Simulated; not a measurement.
# BP (ordered beta-tin type): the structure under pressure, part 3 of 4

Aim: for BP (ordered beta-tin type), follow the structure under pressure.

DFT LDA, scalar-relativistic, plane waves, PAW.

**4. Cell and atoms relaxed at 140 GPa**

It takes the final geometry of step 3.

input.yaml

```yaml
crystal:
  lattice:
    - [-1.8153369071, 1.8153369071, 1.0816121951]
    - [1.8153369071, -1.8153369071, 1.0816121951]
    - [1.8153369071, 1.8153369071, -1.0816121951]
  atoms:
    - { symbol: B, position: [0.0, 0.0, 0.0] }
    - { symbol: P, position: [0.75, 0.25, 0.5] }
scf:
  occupations: { method: gaussian, width: 0.1 }
output:
  forces: true
  stress: true
  eigenvalues: true
hamiltonian:
  xc: lda
basis:
  ecutwfc: 560
kpoints:
  mp_grid: { grid: [16, 16, 16] }
relax:
  f_tol: 0.003
  max_steps: 60
  cell: { stress_tol: 0.02, p_target: 140 }
```

Started as:

```
> dft run input.yaml --threads 1 --pin off --max-ram 2867MiB --backend cpu --events-out ev --progress --plain --runs-dir out
```

The program printed:

```text
Engine: dft, x86_64-unknown-linux-gnu
Pseudopotentials: kind: paw
Pseudopotential: B, paw, valence charge 3, recommended cutoff 420 eV (normal), B.paw
Pseudopotential: P, paw, valence charge 5, recommended cutoff 420 eV (normal), P.paw
Functional definition: SPW92
  exchange = slater_x
  correlation = pw_c
Crystal: 2 atoms, lattice volume = 14.258 Å³
Basis set: ecut = 560 eV, 425 PW (Γ)
Bands: 8, of which v1, the nominal top of the filled ones, is band 4 counted from 1 (3 counted from 0)
Symmetry: 8 space group operations
Space group: I-4m2 (ITA 119), of the structure as read, at distance tolerance 2.4e-5 Å
k-points: 349 of 4096 (time reversal used)
Non-local potential: B, projectors of the file, l = 0: 2, l = 1: 2, l = 2: 1
Non-local potential: P, projectors of the file, l = 0: 2, l = 1: 2, l = 2: 2
PAW form: soft (Blöchl's): semilocal exchange-correlation on the pseudo side does not see the compensation charge
PAW frozen core: B, regenerated for the run's functional, and the local potential with it (the file was generated under x = pbe(κ = 0.804, μ = 0.2195149727645171), c = pbe(β = 0.06672455060314922))
PAW frozen core: P, regenerated for the run's functional, and the local potential with it (the file was generated under x = pbe(κ = 0.804, μ = 0.2195149727645171), c = pbe(β = 0.06672455060314922))
PAW one-centre angular grid: B, 110 points (default); XC on 64 Gauss nodes
PAW one-centre angular grid: P, 110 points (default); XC on 64 Gauss nodes
Initial density: superposition of atomic densities (neutral atoms: chi_scale 0, normalization atom), corrected by the library's trained network
Initial wavefunctions: pseudopotential atomic-orbital guess
Functional: x = slater, c = lda
SCF iter   1: F=—  HF=-873.384789 eV  |F-HF|=—  |Δ(HF+E_count)|=         —  Δρ=1.70e-2  dr2=3.46e-2  ethr=1.77e-3  ⟨swp⟩=5.1  Hψ=22712  notcnv=0
preconditioner: auto → none  [metal: Δε(μ)=0.044 eV  Ē_g=15.680 eV  σ=0.100 eV  W_gap=0.24  n_scr=4 (ndim 8)  ℏωp=27.8 eV  f_vac=0.000  D(μ)=0.46/eV (n_scr^D=0)  sad-step TF]
SCF iter   2: F=—  HF=-873.373097 eV  |F-HF|=—  |Δ(HF+E_count)|=   1.17e-2  Δρ=9.24e-3  dr2=9.69e-3  ethr=4.33e-4  ⟨swp⟩=1.0  Hψ=5589  notcnv=0
SCF iter   3: F=—  HF=-873.368692 eV  |F-HF|=—  |Δ(HF+E_count)|=   4.40e-3  Δρ=7.70e-4  dr2=1.07e-4  ethr=1.21e-4  ⟨swp⟩=2.0  Hψ=4110  notcnv=0
SCF iter   4: F=—  HF=-873.368657 eV  |F-HF|=—  |Δ(HF+E_count)|=   3.51e-5  Δρ=1.93e-4  dr2=5.36e-6  ethr=1.34e-6  ⟨swp⟩=2.2  Hψ=3782  notcnv=0
SCF iter   5: F=—  HF=-873.368654 eV  |F-HF|=—  |Δ(HF+E_count)|=   2.28e-6  Δρ=2.66e-5  dr2=8.80e-8  ethr=6.70e-8  ⟨swp⟩=2.3  Hψ=3852  notcnv=0  defer=1
SCF iter   6: F=-873.368654 eV  HF=-873.368654 eV  |F-HF|=3.48e-10  |Δ(HF+E_count)|=   4.17e-8  Δρ=2.36e-6  dr2=4.06e-10  ethr=1.10e-9  ⟨swp⟩=3.4  Hψ=11358  notcnv=0
SCF 1 converged in 6 iterations: F = -873.368654 eV  dr2 = 4.06e-10
relax step   1: F+E_penalty+E_count = -873.36865433 eV  Δ(F+E_penalty+E_count) = +0.000e0 eV  max|allowed force component| = 2.220e-16 eV/Å  Δτ_max = 0.0000 Å  P = +100.001 GPa  Ω = 14.258 Å³  (6 SCF iters, dr2 threshold 1.00e-7 eV, accepted)
Crystal: 2 atoms, lattice volume = 13.584 Å³
Basis set: ecut = 560 eV, 401 PW (Γ)
Initial density: handed on by an earlier stage of this run
Initial wavefunctions: those handed on with the density
iter 1 solved again at ethr=8.74e-5 eV; its pass at ethr=3.10e-3 eV (dr2=6.99e-3 eV) is discarded
SCF iter   1: F=—  HF=-872.895205 eV  |F-HF|=—  |Δ(HF+E_count)|=         —  Δρ=7.69e-3  dr2=6.94e-3  ethr=8.74e-5  ⟨swp⟩=1.0  Hψ=25636  notcnv=0
preconditioner: auto → none  [metal: Δε(μ)=0.016 eV  Ē_g=16.217 eV  σ=0.100 eV  W_gap=0.09  n_scr=4 (ndim 8)  ℏωp=28.5 eV  f_vac=0.000  D(μ)=0.56/eV (n_scr^D=4)]
SCF iter   2: F=—  HF=-872.892484 eV  |F-HF|=—  |Δ(HF+E_count)|=   2.72e-3  Δρ=2.31e-3  dr2=4.00e-4  ethr=8.68e-5  ⟨swp⟩=2.4  Hψ=3951  notcnv=0
SCF iter   3: F=—  HF=-872.892259 eV  |F-HF|=—  |Δ(HF+E_count)|=   2.24e-4  Δρ=8.29e-4  dr2=4.69e-5  ethr=5.00e-6  ⟨swp⟩=2.0  Hψ=4034  notcnv=0
SCF iter   4: F=—  HF=-872.892231 eV  |F-HF|=—  |Δ(HF+E_count)|=   2.86e-5  Δρ=9.52e-5  dr2=4.91e-7  ethr=5.86e-7  ⟨swp⟩=2.0  Hψ=4186  notcnv=0
SCF iter   5: F=-872.892230 eV  HF=-872.892230 eV  |F-HF|=1.09e-10  |Δ(HF+E_count)|=   2.35e-7  Δρ=2.28e-6  dr2=3.33e-10  ethr=2.50e-9  ⟨swp⟩=5.2  Hψ=14528  notcnv=0
SCF 2 converged in 5 iterations: F = -872.892230 eV  dr2 = 3.33e-10
relax step   2: F+E_penalty+E_count = -872.89223047 eV  Δ(F+E_penalty+E_count) = +4.764e-1 eV  max|allowed force component| = 9.714e-17 eV/Å  Δτ_max = 0.0000 Å  P = +127.435 GPa  Ω = 13.584 Å³  energy of the carried Pulay correction = +1.099e-4 eV  (5 SCF iters, dr2 threshold 2.00e-7 eV, accepted)
Crystal: 2 atoms, lattice volume = 13.298 Å³
Basis set: ecut = 560 eV, 385 PW (Γ)
iter 1 solved again at ethr=1.75e-5 eV; its pass at ethr=3.10e-3 eV (dr2=1.40e-3 eV) is discarded
SCF iter   1: F=—  HF=-872.653517 eV  |F-HF|=—  |Δ(HF+E_count)|=         —  Δρ=3.54e-3  dr2=1.42e-3  ethr=1.75e-5  ⟨swp⟩=1.0  Hψ=23726  notcnv=0
preconditioner: auto → none  [metal: Δε(μ)=0.014 eV  Ē_g=16.452 eV  σ=0.100 eV  W_gap=0.08  n_scr=4 (ndim 8)  ℏωp=28.8 eV  f_vac=0.000  D(μ)=0.54/eV (n_scr^D=4)]
SCF iter   2: F=—  HF=-872.652955 eV  |F-HF|=—  |Δ(HF+E_count)|=   5.62e-4  Δρ=1.07e-3  dr2=8.17e-5  ethr=1.75e-5  ⟨swp⟩=2.4  Hψ=3970  notcnv=0
SCF iter   3: F=—  HF=-872.652908 eV  |F-HF|=—  |Δ(HF+E_count)|=   4.75e-5  Δρ=3.76e-4  dr2=9.24e-6  ethr=1.02e-6  ⟨swp⟩=2.0  Hψ=4026  notcnv=0
SCF iter   4: F=-872.652902 eV  HF=-872.652902 eV  |F-HF|=5.40e-8  |Δ(HF+E_count)|=   5.75e-6  Δρ=4.32e-5  dr2=9.90e-8  ethr=2.50e-9  ⟨swp⟩=4.0  Hψ=16823  notcnv=0
SCF 3 converged in 4 iterations: F = -872.652902 eV  dr2 = 9.90e-8
relax step   3: F+E_penalty+E_count = -872.65290177 eV  Δ(F+E_penalty+E_count) = +2.393e-1 eV  max|allowed force component| = 1.110e-16 eV/Å  Δτ_max = 0.0000 Å  P = +140.909 GPa  Ω = 13.298 Å³  energy of the carried Pulay correction = +1.581e-4 eV  (4 SCF iters, dr2 threshold 2.00e-7 eV, accepted)
Crystal: 2 atoms, lattice volume = 13.318 Å³
iter 1 solved again at ethr=5.84e-8 eV; its pass at ethr=3.10e-3 eV (dr2=4.67e-6 eV) is discarded
SCF iter   1: F=—  HF=-872.670874 eV  |F-HF|=—  |Δ(HF+E_count)|=         —  Δρ=2.34e-4  dr2=5.04e-6  ethr=5.84e-8  ⟨swp⟩=2.7  Hψ=24413  notcnv=0
preconditioner: auto → none  [metal: Δε(μ)=0.008 eV  Ē_g=16.436 eV  σ=0.100 eV  W_gap=0.04  n_scr=4 (ndim 8)  ℏωp=28.8 eV  f_vac=0.000  D(μ)=0.54/eV (n_scr^D=4)]
SCF iter   2: F=—  HF=-872.670872 eV  |F-HF|=—  |Δ(HF+E_count)|=   2.03e-6  Δρ=8.60e-5  dr2=6.25e-7  ethr=5.84e-8  ⟨swp⟩=1.9  Hψ=3875  notcnv=0
SCF iter   3: F=-872.670871 eV  HF=-872.670871 eV  |F-HF|=2.01e-8  |Δ(HF+E_count)|=   3.09e-7  Δρ=1.41e-5  dr2=2.67e-8  ethr=2.50e-9  ⟨swp⟩=5.0  Hψ=14456  notcnv=0
SCF 4 converged in 3 iterations: F = -872.670871 eV  dr2 = 2.67e-8
relax step   4: F+E_penalty+E_count = -872.67087138 eV  Δ(F+E_penalty+E_count) = -1.797e-2 eV  max|allowed force component| = 1.110e-16 eV/Å  Δτ_max = 0.0000 Å  P = +139.953 GPa  Ω = 13.318 Å³  energy of the carried Pulay correction = +1.546e-4 eV  (3 SCF iters, dr2 threshold 2.00e-7 eV, accepted)
iter 1 solved again at ethr=3.76e-9 eV; its pass at ethr=3.10e-3 eV (dr2=3.01e-7 eV) is discarded
SCF iter   1: F=—  HF=-872.670674 eV  |F-HF|=—  |Δ(HF+E_count)|=         —  Δρ=5.82e-5  dr2=3.28e-7  ethr=3.76e-9  ⟨swp⟩=2.5  Hψ=24168  notcnv=0
preconditioner: auto → none  [metal: Δε(μ)=0.006 eV  Ē_g=16.436 eV  σ=0.100 eV  W_gap=0.03  n_scr=4 (ndim 8)  ℏωp=28.8 eV  f_vac=0.000  D(μ)=0.54/eV (n_scr^D=4)]
SCF iter   2: F=-872.670674 eV  HF=-872.670674 eV  |F-HF|=1.69e-8  |Δ(HF+E_count)|=   1.19e-7  Δρ=2.04e-5  dr2=3.40e-8  ethr=6.43e-10  ⟨swp⟩=2.9  Hψ=10078  notcnv=0
SCF 5 converged in 2 iterations: F = -872.670674 eV  dr2 = 3.40e-8
relax step   5: F+E_penalty+E_count = -872.67067375 eV  Δ(F+E_penalty+E_count) = +1.976e-4 eV  max|allowed force component| = 1.249e-16 eV/Å  Δτ_max = 0.0000 Å  P = +139.977 GPa  Ω = 13.318 Å³  energy of the carried Pulay correction = +1.546e-4 eV  (2 SCF iters, dr2 threshold 5.14e-8 eV, accepted)
iter 1 solved again at ethr=1.34e-9 eV; its pass at ethr=3.10e-3 eV (dr2=1.07e-7 eV) is discarded
SCF iter   1: F=—  HF=-872.670321 eV  |F-HF|=—  |Δ(HF+E_count)|=         —  Δρ=3.54e-5  dr2=1.10e-7  ethr=1.34e-9  ⟨swp⟩=1.0  Hψ=22715  notcnv=0
preconditioner: auto → none  [metal: Δε(μ)=0.006 eV  Ē_g=16.437 eV  σ=0.100 eV  W_gap=0.03  n_scr=4 (ndim 8)  ℏωp=28.8 eV  f_vac=0.000  D(μ)=0.54/eV (n_scr^D=4)]
SCF iter   2: F=—  HF=-872.670321 eV  |F-HF|=—  |Δ(HF+E_count)|=   3.92e-8  Δρ=1.33e-5  dr2=1.38e-8  ethr=1.34e-9  ⟨swp⟩=1.1  Hψ=2878  notcnv=0
SCF iter   3: F=-872.670321 eV  HF=-872.670321 eV  |F-HF|=4.28e-10  |Δ(HF+E_count)|=   5.12e-9  Δρ=2.43e-6  dr2=6.14e-10  ethr=5.79e-11  ⟨swp⟩=4.0  Hψ=8400  notcnv=0
SCF 6 converged in 3 iterations: F = -872.670321 eV  dr2 = 6.14e-10
relax step   6: F+E_penalty+E_count = -872.67032141 eV  Δ(F+E_penalty+E_count) = +3.523e-4 eV  max|allowed force component| = 1.249e-16 eV/Å  Δτ_max = 0.0000 Å  P = +140.000 GPa  Ω = 13.318 Å³  energy of the carried Pulay correction = +1.547e-4 eV  (3 SCF iters, dr2 threshold 4.63e-9 eV, accepted)
Initial wavefunctions: pseudopotential atomic-orbital guess (no wavefunctions were taken with the density)
iter 1 solved again at ethr=4.74e-8 eV; its pass at ethr=3.10e-3 eV (dr2=3.79e-6 eV) is discarded
SCF iter   1: F=—  HF=-872.670161 eV  |F-HF|=—  |Δ(HF+E_count)|=         —  Δρ=5.65e-5  dr2=3.02e-8  ethr=4.74e-8  ⟨swp⟩=3.1  Hψ=31373  notcnv=0
SCF iter   2: F=—  HF=-872.670161 eV  |F-HF|=—  |Δ(HF+E_count)|=   1.73e-7  Δρ=2.85e-5  dr2=7.59e-9  ethr=3.77e-10  ⟨swp⟩=1.2  Hψ=2910  notcnv=0
SCF iter   3: F=—  HF=-872.670161 eV  |F-HF|=—  |Δ(HF+E_count)|=   2.57e-8  Δρ=1.09e-6  dr2=1.85e-10  ethr=9.49e-11  ⟨swp⟩=1.7  Hψ=3664  notcnv=0
SCF iter   4: F=-872.670161 eV  HF=-872.670161 eV  |F-HF|=2.27e-13  |Δ(HF+E_count)|=  6.84e-11  Δρ=1.04e-7  dr2=5.71e-13  ethr=1.00e-12  ⟨swp⟩=3.8  Hψ=11792  notcnv=0
SCF 7 converged in 4 iterations: F = -872.670161 eV  dr2 = 5.71e-13
relax step   7: F+E_penalty+E_count = -872.67016108 eV  Δ(F+E_penalty+E_count) = +1.603e-4 eV  max|allowed force component| = 9.714e-17 eV/Å  Δτ_max = 0.0000 Å  P = +140.002 GPa  Ω = 13.318 Å³  stress off target by 4.25e-3 GPa  SCF on the basis re-selected at this cell (its energy is not comparable with the rows above)  (4 SCF iters)
basis re-selected at this cell: Δ(F+E_penalty+E_count) = +1.603e-4 eV, ΔP = +0.002 GPa vs the last step (what re-selecting the basis moved, of the pressure what is left beyond the Pulay correction that the steps carried, after the strain that the cell walked since its last selection, with what the two solves' SCF thresholds leave and, on support functions, any second-order correction that the steps lacked; it is no measure of the basis error at this ecutwfc). This SCF's stress stands 4.25e-3 GPa from its target on what of the cell is left free (relax.cell.stress_tol is 2.00e-2 GPa) and its largest allowed force component is 9.71e-17 eV/Å (relax.f_tol is 3.00e-3 eV/Å): within both
SCF converged after 4 iterations
Free energy (F): -872.670161 eV
Harris-Foulkes:  -872.670161 eV  (|F-HF|=2.27e-13)
Internal energy: -872.667462 eV  (E = F + TS)
E sigma→0 (E₀):  -872.668812 eV
Entropy (-TS):   -0.002699 eV (-1.350 meV/atom)
Fermi energy:    19.389238 eV
--- Per-component energies (eV) ---
  E_band       = 84.275537
  E_kinetic    = 146.468747
  E_local      = 6.883715  (includes V_loc(G=0)·N_el)
  E_nonlocal   = 49.926560
  E_hartree    = 2.314406
  E_xc         = -102.863334
  E_vxc        = -111.427800  (∫ρ·V_xc dr)
  E_paw        = -613.615520  (= ΣΔE_a)
  E_vpaw       = -12.204496  (= ΣTr[D̂ρ^β])
  E_aug_tail   = -0.000002  (compensation charges beyond the density's cutoff)
  E_ewald      = -361.945220
  E_core_change = 0.163186  (= ΣΔE_core)
  E_smearing   = -0.002699  (= −TS)
  E_closure    = 0.000000  (closes the sum)
  Σ components = -872.670161   (vs F -872.670161, Δ=0.00e0)
--- Forces (eV/Å), atoms counted from 1 ---
  atom   1  B     -0.00000000     0.00000000     0.00000000
  atom   2  P      0.00000000     0.00000000     0.00000000
  max |Σ_I F_I| component: 8.33e-17 eV/Å
--- Stress (GPa, compression-positive) ---
      140.004253       0.000000       0.000000
        0.000000     140.004253       0.000000
       -0.000000       0.000000     139.997591
  P = ⅓ Tr σ = 140.0020 GPa (1400.020 kbar)
--- Band table (eV; the first three rows and the last of 349) ---
  k-point 0: bands = ["-2.6493", "15.0139", "15.0139", "20.9953", "21.0885", "29.1786", "32.9143", "32.9143"]
  k-point 1: bands = ["-2.5701", "14.2293", "15.0904", "21.1056", "21.9061", "28.9507", "32.0152", "32.8564"]
  k-point 2: bands = ["-2.3332", "12.5872", "15.3196", "21.2557", "23.8076", "28.2414", "31.0018", "32.6489"]
  k-point 348: bands = ["6.8276", "6.8276", "6.9259", "10.5504", "24.4225", "27.8508", "38.3149", "38.3149"]
--- Relaxed structure (6 steps of the walk, 6 accepted, 1 SCFs on fresh bases) ---
  F+E_penalty+E_count = -872.67016108 eV   max|allowed force component| = 9.714e-17 eV/Å   (the final SCF, on the basis selected at the relaxed cell)
  cell:  # Å, volume = 13.3176 Å³
    - [-1.7795107359404718, 1.7795107359404718, 1.0513909262799275]
    - [1.7795107359404718, -1.7795107359404718, 1.0513909262799275]
    - [1.7795107359404718, 1.7795107359404718, -1.0513909262799275]
  atoms:
    - { symbol: B, position: [-8.382480280344923e-35, 3.952475595282741e-34, 4.2271090793975585e-34] }
    - { symbol: P, position: [0.7500000000000001, 0.24999999999999997, 0.5000000000000001] }
```

Run time: 83 s. Hardware: 1 thread of Intel Xeon at 2.30GHz, shared host; peak memory 0.46 GiB.

Step by step:

```csv
step,E - E(step 1) (eV/cell),largest force component (eV/Å),pressure (GPa),volume (Å³)
1,0.0000,0.0000,100.00,14.26
2,0.4764,0.0000,127.44,13.58
3,0.7158,0.0000,140.91,13.30
4,0.6978,0.0000,139.95,13.32
5,0.6980,0.0000,139.98,13.32
6,0.6983,0.0000,140.00,13.32
7,0.6985,0.0000,140.00,13.32
```

Step 1 is the start. Step 7 repeats the geometry before it on a plane-wave basis chosen anew for that cell, so its energy need not be comparable with the rows above.

Lengths and angles in the start's conventional setting:

«Before» is this run's own start.

|  | before | after | change |
| --- | --- | --- | --- |
| a (Å) | 3.631 | 3.559 | -2.0 % |
| b (Å) | 3.631 | 3.559 | -2.0 % |
| c (Å) | 2.163 | 2.103 | -2.8 % |
| volume (Å³/atom) | 7.13 | 6.66 | -6.6 % |
| shortest distance (Å) | 1.894 | 1.856 | -2.0 % |
| space group (0.01 Å) | I-4m2 | I-4m2 | same |

Forces and stress were held to the start's 8 operations: a distortion of lower symmetry was not tested.

[end of part 3 of 4]
